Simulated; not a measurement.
# HfGe3W2: a trial structure relaxed, part 4 of 4

Where does this trial cell of HfGe3W2 go when cell and atoms are let free?

DFT PBE, scalar-relativistic, plane waves, PAW. Earlier steps stand in the parts before.

### 6 Variant: xc pbesol, ecutwfc left out

input.yaml

```yaml
crystal:
  lattice:
    - [5.3420795845, 0.0, 0.0]
    - [-2.6710397922, 4.6263766292, 0.0]
    - [0.0, 0.0, 4.2469902113]
  atoms:
    - { symbol: Hf, position: [0.0, 0.0, 0.0] }
    - { symbol: Ge, position: [0.5, 0.0, 0.5] }
    - { symbol: Ge, position: [0.5, 0.5, 0.5] }
    - { symbol: Ge, position: [0.0, 0.5, 0.5] }
    - { symbol: W, position: [0.3333333333, 0.6666666667, 0.0] }
    - { symbol: W, position: [0.6666666667, 0.3333333333, 0.0] }
kpoints:
  mp_grid: { grid: [12, 12, 10] }
hamiltonian:
  xc: pbesol
scf:
  occupations: { method: gaussian, width: 0.1 }
output:
  forces: true
  eigenvalues: true
  stress: true
```

Started as:

```console
> dft run input.yaml --threads 1 --pin off --max-ram 2560MiB --backend cpu --events-out ev --progress --plain --runs-dir out
```

Standard output, cut to the lines that bear on the results:

```text
Warning: RAYON_NUM_THREADS=1 ignored (pool sized by the plan → 1); use --threads N
[...]
Pseudopotentials: kind: paw
Pseudopotential: Hf, paw, valence charge 26, recommended cutoff 420 eV (normal), Hf.paw
Pseudopotential: Ge, paw, valence charge 14, recommended cutoff 420 eV (normal), Ge.paw
Pseudopotential: W, paw, valence charge 14, recommended cutoff 420 eV (normal), W.paw
Functional definition: PBEsol
[...]
Crystal: 6 atoms, lattice volume = 104.962 Å³
[...]
  atom   3  Ge     0.00000000    -0.00000000     0.00000000
  atom   4  Ge     0.00000000     0.00000000     0.00000000
  atom   5  W     -0.00000000     0.00000000     0.00000000
  atom   6  W      0.00000000    -0.00000000     0.00000000
[...]
--- Stress (GPa, compression-positive) ---
       -5.331799      -0.000000       0.000000
       -0.000000      -5.331799       0.000000
        0.000000       0.000000      -6.023898
  P = ⅓ Tr σ = -5.5625 GPa (-55.625 kbar)
--- Band table (eV; the first three rows and the last of 114) ---
[...]
```

Wall time 43 s (1 thread of Arm Neoverse V1, shared host); peak memory 0.71 GiB.

```tsv
run	ending	energy change	pressure (GPa)	gap (eV)	force (eV/Å)	cycles	time
step 5	converged	-	0.0	0.00	0.00	-	3.4 min
variant	converged	not comparable	-5.6	0.00	0.00	8	43 s
```

After a change of functional the difference of the totals has no physical meaning; the pressure goes from 0.0 to -5.6 GPa. At this fixed cell a lower pressure means that this functional prefers a smaller volume than the reference.

### 7 Results

This closing draws on all 4 parts. Changes of volume or cell count from the first structure of part 1.

| quantity | value |
| --- | --- |
| symmetry at the end (tolerance 0.05 Å) | space group P6/mmm (No. 191) |
| conventional cell | a = 5.342 Å, b = 5.342 Å, c = 4.247 Å, α = 90.00°, β = 90.00°, γ = 120.00° |
| volume | 17.49 Å³/atom |
| energy over the elements | +0.28 eV/atom |
| gap on the mesh | none (metal) |

In words: The space group P6/mmm (No. 191) is kept, and the volume per atom grows by 1.0 % from the first guess. The formation energy is positive, so the separate elements lie lower. No finished test with a distortion of lower symmetry is shown, so the end may be a saddle point. Spin-orbit coupling is left out for Hf, W.
